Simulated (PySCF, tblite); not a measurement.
# AlF₃: changes of charge, electronic excitations, EPR parameters, part 2 of 4

tblite 0.8.0 and PySCF 2.14.0. Atoms count from 0. The steps go on from the part before.

## (13) Harmonic vibrations (AlF3+ (doublet), [F][Al]([F])[F+]): PBE0-D3(BJ)/ma-def2-SVP

What the job is given:

```
{"job": {"xc": "PBE0", "basis": "ma-def2-SVP", "d3": "d3bj", "grid": 2, "kind": "hessian"}, "charge": 1, "multiplicity": 2}
F     -1.012490    -1.588103    -0.006517
Al    -0.135867    -0.237261    -0.019960
F      1.483598     0.358189    -0.021511
F     -0.247892     1.486854    -0.043005
```

The log of the run:

```text
coarse grid: 4888 points
cycle   1  E = -540.8186203562  dE =  5.024e-01  |g| = 4.250e-01  |ddm| = 1.681e+00
cycle   2  E = -540.6516082404  dE =  1.670e-01  |g| = 8.224e-01  |ddm| = 1.244e+00
cycle   3  E = -540.8910793563  dE = -2.395e-01  |g| = 1.147e-01  |ddm| = 7.084e-01
cycle   4  E = -540.8954610711  dE = -4.382e-03  |g| = 3.868e-02  |ddm| = 1.097e-01
cycle   5  E = -540.8959731565  dE = -5.121e-04  |g| = 8.411e-03  |ddm| = 2.748e-02
cycle   6  E = -540.8959905670  dE = -1.741e-05  |g| = 7.533e-03  |ddm| = 1.132e-02
cycle   7  E = -540.8960084057  dE = -1.784e-05  |g| = 3.531e-03  |ddm| = 6.526e-03
cycle   8  E = -540.8960146644  dE = -6.259e-06  |g| = 4.087e-04  |ddm| = 3.534e-03
final grid: 46704 points
cycle   9  E = -540.9650687050  dE = -1.391e-05  |g| = 1.432e-03  |ddm| = 7.429e-03
cycle  10  E = -540.9650677921  dE =  9.129e-07  |g| = 2.253e-03  |ddm| = 2.032e-03
cycle  11  E = -540.9650694223  dE = -1.630e-06  |g| = 4.047e-04  |ddm| = 1.506e-03
cycle  12  E = -540.9650694330  dE = -1.071e-08  |g| = 3.837e-04  |ddm| = 4.579e-04
cycle  13  E = -540.9650694918  dE = -5.878e-08  |g| = 5.358e-05  |ddm| = 2.795e-04
cycle  14  E = -540.9650694960  dE = -4.161e-09  |g| = 2.345e-05  |ddm| = 1.146e-04
cycle  15  E = -540.9650694971  dE = -1.162e-09  |g| = 1.513e-05  |ddm| = 5.883e-05
cycle  16  E = -540.9650694978  dE = -6.764e-10  |g| = 4.298e-06  |ddm| = 6.190e-05
cycle  17  E = -540.9650694979  dE = -9.334e-11  |g| = 9.777e-07  |ddm| = 3.082e-05
converged SCF energy = -540.9650694979

mode    cm-1
  1     153.6
  2     193.9
  3     304.7
  4     523.0
  5     656.6
  6    1075.3
ZPE 17.389  H(298)-E 32.525  G(298)-E -56.626 kJ/mol  S 299.01 J/(mol K)
```

Run time: 36 s. Hardware: 1 thread of Arm Neoverse V2, shared host; peak memory 0.99 GiB.

Zero-point energy 17.39 kJ/mol (xTB gave 15.75).

## (14) Single point (AlF3): wB97X-D3(BJ)/ma-def2-TZVP

Geometry: PBE0-D3(BJ)/ma-def2-SVP, that of another charge or spin state.

What the job is given:

```
{"job": {"kind": "sp", "xc": "wB97X", "basis": "ma-def2-TZVP", "d3": "d3bj", "grid": 2}, "charge": 0, "multiplicity": 1}
F     -1.012490    -1.588103    -0.006517
Al    -0.135867    -0.237261    -0.019960
F      1.483598     0.358189    -0.021511
F     -0.247892     1.486854    -0.043005
```

The log of the run:

```text
coarse grid: 4888 points
cycle   1  E = -542.1026055396  dE =  5.421e-02  |g| = 1.018e+00  |ddm| = 1.757e+00
cycle   2  E = -542.0498439219  dE =  5.276e-02  |g| = 1.307e+00  |ddm| = 1.347e+00
cycle   3  E = -542.2825157510  dE = -2.327e-01  |g| = 4.792e-02  |ddm| = 6.390e-01
cycle   4  E = -542.2829361102  dE = -4.204e-04  |g| = 2.963e-02  |ddm| = 5.723e-02
cycle   5  E = -542.2830740307  dE = -1.379e-04  |g| = 9.864e-03  |ddm| = 1.785e-02
cycle   6  E = -542.2830947306  dE = -2.070e-05  |g| = 1.683e-03  |ddm| = 7.222e-03
cycle   7  E = -542.2830962556  dE = -1.525e-06  |g| = 4.500e-04  |ddm| = 2.844e-03
final grid: 46704 points
cycle   8  E = -542.2935787077  dE = -6.110e-05  |g| = 1.053e-02  |ddm| = 1.652e-02
cycle   9  E = -542.2935747050  dE =  4.003e-06  |g| = 1.168e-02  |ddm| = 8.453e-03
cycle  10  E = -542.2935922740  dE = -1.757e-05  |g| = 4.688e-04  |ddm| = 4.815e-03
cycle  11  E = -542.2935922987  dE = -2.464e-08  |g| = 1.316e-04  |ddm| = 2.131e-04
cycle  12  E = -542.2935923011  dE = -2.419e-09  |g| = 6.277e-05  |ddm| = 9.606e-05
converged SCF energy = -542.2935923011
```

Run time: 2.2 s. Hardware: 1 thread of Arm Neoverse V2, shared host; peak memory 0.51 GiB.

## (15) Single point (AlF3+ (doublet), [F][Al]([F])[F+]): wB97X-D3(BJ)/ma-def2-TZVP

Geometry: PBE0-D3(BJ)/ma-def2-SVP.

What the job is given:

```
{"job": {"kind": "sp", "xc": "wB97X", "basis": "ma-def2-TZVP", "d3": "d3bj", "grid": 2}, "charge": 1, "multiplicity": 2}
F     -1.012490    -1.588103    -0.006517
Al    -0.135867    -0.237261    -0.019960
F      1.483598     0.358189    -0.021511
F     -0.247892     1.486854    -0.043005
```

The log of the run:

```text
final grid: 46704 points
cycle   1  E = -541.7827271847  dE = -3.460e-02  |g| = 4.853e-01  |ddm| = 4.201e-01
cycle   2  E = -541.7891009351  dE = -6.374e-03  |g| = 4.467e-01  |ddm| = 3.592e-01
cycle   3  E = -541.8404109998  dE = -5.131e-02  |g| = 1.677e-02  |ddm| = 1.830e-01
cycle   4  E = -541.8405159467  dE = -1.049e-04  |g| = 9.350e-03  |ddm| = 1.247e-02
cycle   5  E = -541.8405506701  dE = -3.472e-05  |g| = 3.296e-03  |ddm| = 6.705e-03
cycle   6  E = -541.8405585013  dE = -7.831e-06  |g| = 1.554e-03  |ddm| = 3.174e-03
cycle   7  E = -541.8405603208  dE = -1.820e-06  |g| = 8.851e-04  |ddm| = 1.406e-03
cycle   8  E = -541.8405612391  dE = -9.183e-07  |g| = 2.939e-04  |ddm| = 1.058e-03
cycle   9  E = -541.8405616321  dE = -3.930e-07  |g| = 1.750e-04  |ddm| = 8.370e-04
cycle  10  E = -541.8405618064  dE = -1.743e-07  |g| = 1.048e-04  |ddm| = 6.132e-04
cycle  11  E = -541.8405618854  dE = -7.897e-08  |g| = 4.939e-05  |ddm| = 5.328e-04
cycle  12  E = -541.8405618990  dE = -1.355e-08  |g| = 2.858e-05  |ddm| = 2.340e-04
cycle  13  E = -541.8405619001  dE = -1.162e-09  |g| = 9.085e-06  |ddm| = 6.721e-05
converged SCF energy = -541.8405619001
```

Run time: 5.4 s. Hardware: 1 thread of Arm Neoverse V2, shared host; peak memory 0.52 GiB.

## (16) Single point (AlF3): wB97X-D3(BJ)/ma-def2-TZVP in tetrahydrofuran

Geometry: PBE0-D3(BJ)/ma-def2-SVP.

What the job is given:

```
{"job": {"kind": "sp", "xc": "wB97X", "basis": "ma-def2-TZVP", "d3": "d3bj", "grid": 2, "solvent": "tetrahydrofuran"}, "charge": 0, "multiplicity": 1}
F     -0.823092    -1.426357    -0.011395
Al     0.005450     0.002373    -0.011332
F      1.657090     0.000314    -0.011785
F     -0.819492     1.433216    -0.010820
```

The log of the run:

```text
final grid: 46704 points
cycle   1  E = -542.3782686886  dE = -6.718e-04  |g| = 2.230e-02  |ddm| = 8.564e-02
cycle   2  E = -542.3783040054  dE = -3.532e-05  |g| = 2.067e-02  |ddm| = 3.767e-02
cycle   3  E = -542.3783594471  dE = -5.544e-05  |g| = 2.817e-03  |ddm| = 8.972e-03
cycle   4  E = -542.3783614954  dE = -2.048e-06  |g| = 6.031e-04  |ddm| = 3.548e-03
cycle   5  E = -542.3783617201  dE = -2.247e-07  |g| = 1.034e-04  |ddm| = 1.884e-03
cycle   6  E = -542.3783617235  dE = -3.313e-09  |g| = 2.309e-05  |ddm| = 1.268e-04
converged SCF energy = -542.3783617235
```

Run time: 1.9 s. Hardware: 1 thread of Arm Neoverse V2, shared host; peak memory 0.52 GiB.

## (17) Single point (AlF₃+ (doublet), [F][Al]([F])[F+]): wB97X-D3(BJ)/ma-def2-TZVP in tetrahydrofuran

Geometry: PBE0-D3(BJ)/ma-def2-SVP.

What the job is given:

```
{"job": {"kind": "sp", "xc": "wB97X", "basis": "ma-def2-TZVP", "d3": "d3bj", "grid": 2, "solvent": "tetrahydrofuran"}, "charge": 1, "multiplicity": 2}
F     -1.012490    -1.588103    -0.006517
Al    -0.135867    -0.237261    -0.019960
F      1.483598     0.358189    -0.021511
F     -0.247892     1.486854    -0.043005
```

The log of the run:

```text
final grid: 46704 points
cycle   1  E = -541.9488682152  dE = -1.431e-03  |g| = 2.495e-02  |ddm| = 1.098e-01
cycle   2  E = -541.9489266991  dE = -5.848e-05  |g| = 2.412e-02  |ddm| = 4.197e-02
cycle   3  E = -541.9490785061  dE = -1.518e-04  |g| = 3.001e-03  |ddm| = 1.150e-02
cycle   4  E = -541.9490834168  dE = -4.911e-06  |g| = 1.111e-03  |ddm| = 3.632e-03
cycle   5  E = -541.9490848290  dE = -1.412e-06  |g| = 6.023e-04  |ddm| = 1.948e-03
cycle   6  E = -541.9490854422  dE = -6.132e-07  |g| = 3.407e-04  |ddm| = 8.059e-04
cycle   7  E = -541.9490860226  dE = -5.804e-07  |g| = 3.116e-04  |ddm| = 1.018e-03
cycle   8  E = -541.9490863463  dE = -3.237e-07  |g| = 1.244e-04  |ddm| = 9.630e-04
cycle   9  E = -541.9490864244  dE = -7.807e-08  |g| = 2.854e-05  |ddm| = 6.550e-04
cycle  10  E = -541.9490864268  dE = -2.432e-09  |g| = 9.364e-06  |ddm| = 1.008e-04
converged SCF energy = -541.9490864268
```

It took 4.5 s on 1 thread of Arm Neoverse V2, shared host; peak memory 0.52 GiB.

## (18) Single point (AlF₃− (doublet)): wB97X-D3(BJ)/ma-def2-TZVP

Geometry: PBE0-D3(BJ)/ma-def2-SVP, that of another charge or spin state.

What the job is given:

```
{"job": {"kind": "sp", "xc": "wB97X", "basis": "ma-def2-TZVP", "d3": "d3bj", "grid": 2}, "charge": -1, "multiplicity": 2}
F     -0.823092    -1.426357    -0.011395
Al     0.005450     0.002373    -0.011332
F      1.657090     0.000314    -0.011785
F     -0.819492     1.433216    -0.010820
```

The log of the run:

```text
final grid: 46704 points
cycle   1  E = -542.3704366745  dE = -4.324e-03  |g| = 5.380e-02  |ddm| = 5.190e-01
cycle   2  E = -542.3706943549  dE = -2.577e-04  |g| = 4.651e-02  |ddm| = 8.278e-02
cycle   3  E = -542.3712223519  dE = -5.280e-04  |g| = 7.865e-03  |ddm| = 3.832e-02
cycle   4  E = -542.3712404190  dE = -1.807e-05  |g| = 9.880e-04  |ddm| = 7.903e-03
cycle   5  E = -542.3712428933  dE = -2.474e-06  |g| = 4.487e-04  |ddm| = 9.397e-03
cycle   6  E = -542.3712436566  dE = -7.633e-07  |g| = 2.206e-04  |ddm| = 1.467e-02
cycle   7  E = -542.3712439567  dE = -3.001e-07  |g| = 7.395e-05  |ddm| = 1.900e-02
cycle   8  E = -542.3712439992  dE = -4.254e-08  |g| = 2.336e-05  |ddm| = 1.128e-02
cycle   9  E = -542.3712440016  dE = -2.387e-09  |g| = 1.863e-05  |ddm| = 2.666e-03
converged SCF energy = -542.3712440016
```

Run time: 4.1 s. Hardware: 1 thread of Arm Neoverse V2, shared host; peak memory 0.52 GiB.

## (19) Geometry optimisation with GFN2-xTB

This step treats AlF3− (doublet), labelled `[F][Al-]([F])[F]` (the label fixes atoms and charge, not where charge and spin sit).

What the job is given:

```
{"job": {"kind": "relax", "xc": "GFN2-xTB", "basis": "xTB"}, "charge": -1, "multiplicity": 2}
F     -0.806800    -1.432500    -0.016700
Al    -0.005300     0.011000    -0.034300
F      1.674500    -0.007300    -0.008600
F     -0.822000     1.447800    -0.031400
```

The log of the run:

```text
step      E/eV     max force
  0    -426.78294    2.115
  1    -426.91858    1.350
  2    -427.05324    0.403
  3    -427.06572    0.125
  4    -427.06653    0.049
  5    -427.06659    0.032
  6    -427.06663    0.017
  7    -427.06664    0.019
  8    -427.06666    0.023
  9    -427.06669    0.027
 10    -427.06673    0.025
 11    -427.06677    0.014
 12    -427.06678    0.005
```

Along the way:

```csv
step,energy from step 0 (eV),largest force (eV/Å)
0,0.0000,2.1153
1,-0.1356,1.3504
2,-0.2703,0.4030
3,-0.2828,0.1251
4,-0.2836,0.0490
5,-0.2837,0.0320
6,-0.2837,0.0171
7,-0.2837,0.0192
8,-0.2837,0.0227
9,-0.2837,0.0269
10,-0.2838,0.0248
11,-0.2838,0.0140
12,-0.2838,0.0046
```

Close pairs (by a distance rule), those that changed most:

```csv
bond,before (Å),after (Å),change (Å)
Al1–F3,1.653,1.772,+0.120
F0–Al1,1.651,1.770,+0.119
Al1–F2,1.680,1.771,+0.091
```

The next job starts from the end point, and lists it.

## (20) Infrared spectrum with GFN2-xTB

What the job is given:

```
{"job": {"kind": "ir", "xc": "GFN2-xTB", "basis": "xTB"}, "charge": -1, "multiplicity": 2}
F     -0.865684    -1.530636    -0.020708
Al     0.006876     0.009742    -0.021611
F      1.777403    -0.005332    -0.012237
F     -0.878171     1.545318    -0.036484
```

The log of the run:

```text
mode    cm-1     km/mol
  1      51.9      6.66
  2      59.6      6.77
  3     129.6      6.49
  4     416.4      0.06
  5     541.6    220.73
  6     542.0    223.14
ZPE 10.414  H(298)-E 28.230  G(298)-E -64.943 kJ/mol  S 312.50 J/(mol K)
```

The strongest bands and the atoms that carry them (share of the mass-weighted mode):

| cm⁻¹ | km/mol | atoms |
| --- | --- | --- |
| 52 | 6.7 | F3 44 %, F0 22 %, F2 21 %, Al1 13 % |
| 60 | 6.8 | F2 37 %, F0 36 %, F3 14 %, Al1 13 % |
| 130 | 6.5 | Al1 68 %, F3 11 %, F0 11 %, F2 11 % |
| 416 | 0.1 | F3 35 %, F2 33 %, F0 33 % |
| 542 | 220.7 | Al1 55 %, F2 30 % |
| 542 | 223.1 | Al1 55 %, F0 23 %, F3 22 % |

## (21) Relaxing the molecule at PBE0-D3(BJ)/ma-def2-SVP

This step treats AlF₃− (doublet), labelled `[F][Al-]([F])[F]` (the label fixes atoms and charge, not where charge and spin sit).

What the job is given:

```
{"job": {"xc": "PBE0", "basis": "ma-def2-SVP", "d3": "d3bj", "grid": 1, "kind": "geom"}, "charge": -1, "multiplicity": 2}
F     -0.865684    -1.530636    -0.020708
Al     0.006876     0.009742    -0.021611
F      1.777403    -0.005332    -0.012237
F     -0.878171     1.545318    -0.036484
```

The log of the run:

```text
step   0  E = -541.49840711  max force = 0.017988
step   1  E = -541.50145278  max force = 0.007340
step   2  E = -541.51166189  max force = 0.040210
step   3  E = -541.52202033  max force = 0.034800
step   4  E = -541.52526880  max force = 0.015989
step   5  E = -541.52890679  max force = 0.020353
step   6  E = -541.53111785  max force = 0.008586
step   7  E = -541.52902158  max force = 0.018510
step   8  E = -541.53113788  max force = 0.004544
step   9  E = -541.53136534  max force = 0.004519
step  10  E = -541.53150593  max force = 0.001090
step  11  E = -541.53152392  max force = 0.000482
step  12  E = -541.53152473  max force = 0.000168
optimisation converged
```

It took 21 s on 1 thread of Arm Neoverse V2, shared host.

The steps of the relaxation: (the energy doesn't fall at every step)

| step | energy from step 0 (eV) | largest force component (eV/Å) |
| --- | --- | --- |
| 0 | 0.0000 | 0.9250 |
| 1 | -0.0829 | 0.3774 |
| 2 | -0.3607 | 2.0677 |
| 3 | -0.6425 | 1.7895 |
| 4 | -0.7309 | 0.8222 |
| 5 | -0.8299 | 1.0466 |
| 6 | -0.8901 | 0.4415 |
| 7 | -0.8331 | 0.9518 |
| 8 | -0.8906 | 0.2337 |
| 9 | -0.8968 | 0.2324 |
| 10 | -0.9007 | 0.0561 |
| 11 | -0.9012 | 0.0248 |
| 12 | -0.9012 | 0.0086 |

Close pairs (by a distance rule), those that changed most:

| bond | before (Å) | after (Å) | change (Å) |
| --- | --- | --- | --- |
| Al1–F3 | 1.772 | 1.728 | -0.045 |
| Al1–F2 | 1.771 | 1.728 | -0.043 |
| F0–Al1 | 1.770 | 1.728 | -0.042 |

The final coordinates are the input of the step that follows.

| at the end point | value |
| --- | --- |
| point group (found at 0.08 Å tolerance) | C3v |
| rotational constants (GHz, main isotopes) | 6.236, 6.193, 3.388 |
| ⟨S²⟩ | 0.751 |

## (22) Harmonic vibrations (AlF3− (doublet), [F][Al-]([F])[F]): PBE0-D3(BJ)/ma-def2-SVP

What the job is given:

```
{"job": {"xc": "PBE0", "basis": "ma-def2-SVP", "d3": "d3bj", "grid": 2, "kind": "hessian"}, "charge": -1, "multiplicity": 2}
F     -0.800591    -1.396557    -0.174696
Al     0.004300     0.007079     0.432147
F      1.626749    -0.002301    -0.161415
F     -0.789943     1.410807    -0.187133
```

The log of the run:

```text
coarse grid: 4888 points
cycle   1  E = -541.2992182157  dE = -7.279e-02  |g| = 6.582e-01  |ddm| = 1.505e+00
cycle   2  E = -541.0251885125  dE =  2.740e-01  |g| = 1.148e+00  |ddm| = 1.166e+00
cycle   3  E = -541.4637818157  dE = -4.386e-01  |g| = 1.133e-02  |ddm| = 6.654e-01
cycle   4  E = -541.4640283208  dE = -2.465e-04  |g| = 2.066e-03  |ddm| = 5.425e-02
cycle   5  E = -541.4640374746  dE = -9.154e-06  |g| = 1.132e-03  |ddm| = 1.230e-02
final grid: 46704 points
cycle   6  E = -541.5315535261  dE = -1.455e-05  |g| = 1.529e-03  |ddm| = 8.107e-03
cycle   7  E = -541.5315528531  dE =  6.730e-07  |g| = 2.177e-03  |ddm| = 2.749e-03
cycle   8  E = -541.5315543770  dE = -1.524e-06  |g| = 1.383e-04  |ddm| = 1.306e-03
cycle   9  E = -541.5315543846  dE = -7.607e-09  |g| = 4.335e-05  |ddm| = 2.134e-04
cycle  10  E = -541.5315543852  dE = -6.337e-10  |g| = 3.894e-05  |ddm| = 9.301e-05
cycle  11  E = -541.5315543858  dE = -5.464e-10  |g| = 3.221e-06  |ddm| = 3.482e-05
cycle  12  E = -541.5315543858  dE = -1.319e-11  |g| = 5.627e-07  |ddm| = 1.267e-05
converged SCF energy = -541.5315543858

mode    cm-1
  1     213.0
  2     214.4
  3     308.0
  4     625.0
  5     741.4
  6     742.6
ZPE 17.013  H(298)-E 31.734  G(298)-E -55.673 kJ/mol  S 293.16 J/(mol K)
```

It took 34 s on 1 thread of Arm Neoverse V2, shared host; peak memory 0.99 GiB.

Zero-point energy 17.01 kJ/mol (xTB gave 10.41).

## (23) Single point (AlF₃): wB97X-D3(BJ)/ma-def2-TZVP

Geometry: PBE0-D3(BJ)/ma-def2-SVP, that of another charge or spin state.

What the job is given:

```
{"job": {"kind": "sp", "xc": "wB97X", "basis": "ma-def2-TZVP", "d3": "d3bj", "grid": 2}, "charge": 0, "multiplicity": 1}
F     -0.800591    -1.396557    -0.174696
Al     0.004300     0.007079     0.432147
F      1.626749    -0.002301    -0.161415
F     -0.789943     1.410807    -0.187133
```

The log of the run:

```text
coarse grid: 4888 points
cycle   1  E = -542.1387987112  dE = -9.425e-02  |g| = 9.840e-01  |ddm| = 1.806e+00
cycle   2  E = -542.0886903518  dE =  5.011e-02  |g| = 1.270e+00  |ddm| = 1.240e+00
cycle   3  E = -542.3079022145  dE = -2.192e-01  |g| = 3.998e-02  |ddm| = 5.809e-01
cycle   4  E = -542.3083301234  dE = -4.279e-04  |g| = 1.226e-02  |ddm| = 4.157e-02
cycle   5  E = -542.3083940170  dE = -6.389e-05  |g| = 2.916e-03  |ddm| = 1.535e-02
cycle   6  E = -542.3084014454  dE = -7.428e-06  |g| = 9.883e-04  |ddm| = 6.854e-03
final grid: 46704 points
cycle   7  E = -542.3173523337  dE = -6.926e-05  |g| = 1.135e-02  |ddm| = 1.772e-02
cycle   8  E = -542.3173470619  dE =  5.272e-06  |g| = 1.287e-02  |ddm| = 9.854e-03
cycle   9  E = -542.3173683727  dE = -2.131e-05  |g| = 4.270e-04  |ddm| = 5.188e-03
cycle  10  E = -542.3173683956  dE = -2.296e-08  |g| = 1.062e-04  |ddm| = 2.494e-04
cycle  11  E = -542.3173683983  dE = -2.715e-09  |g| = 2.169e-05  |ddm| = 9.006e-05
converged SCF energy = -542.3173683983
```

Run time: 2.2 s. Hardware: 1 thread of Arm Neoverse V2, shared host; peak memory 0.5 GiB.

(Part 2 of 4 ends here.)
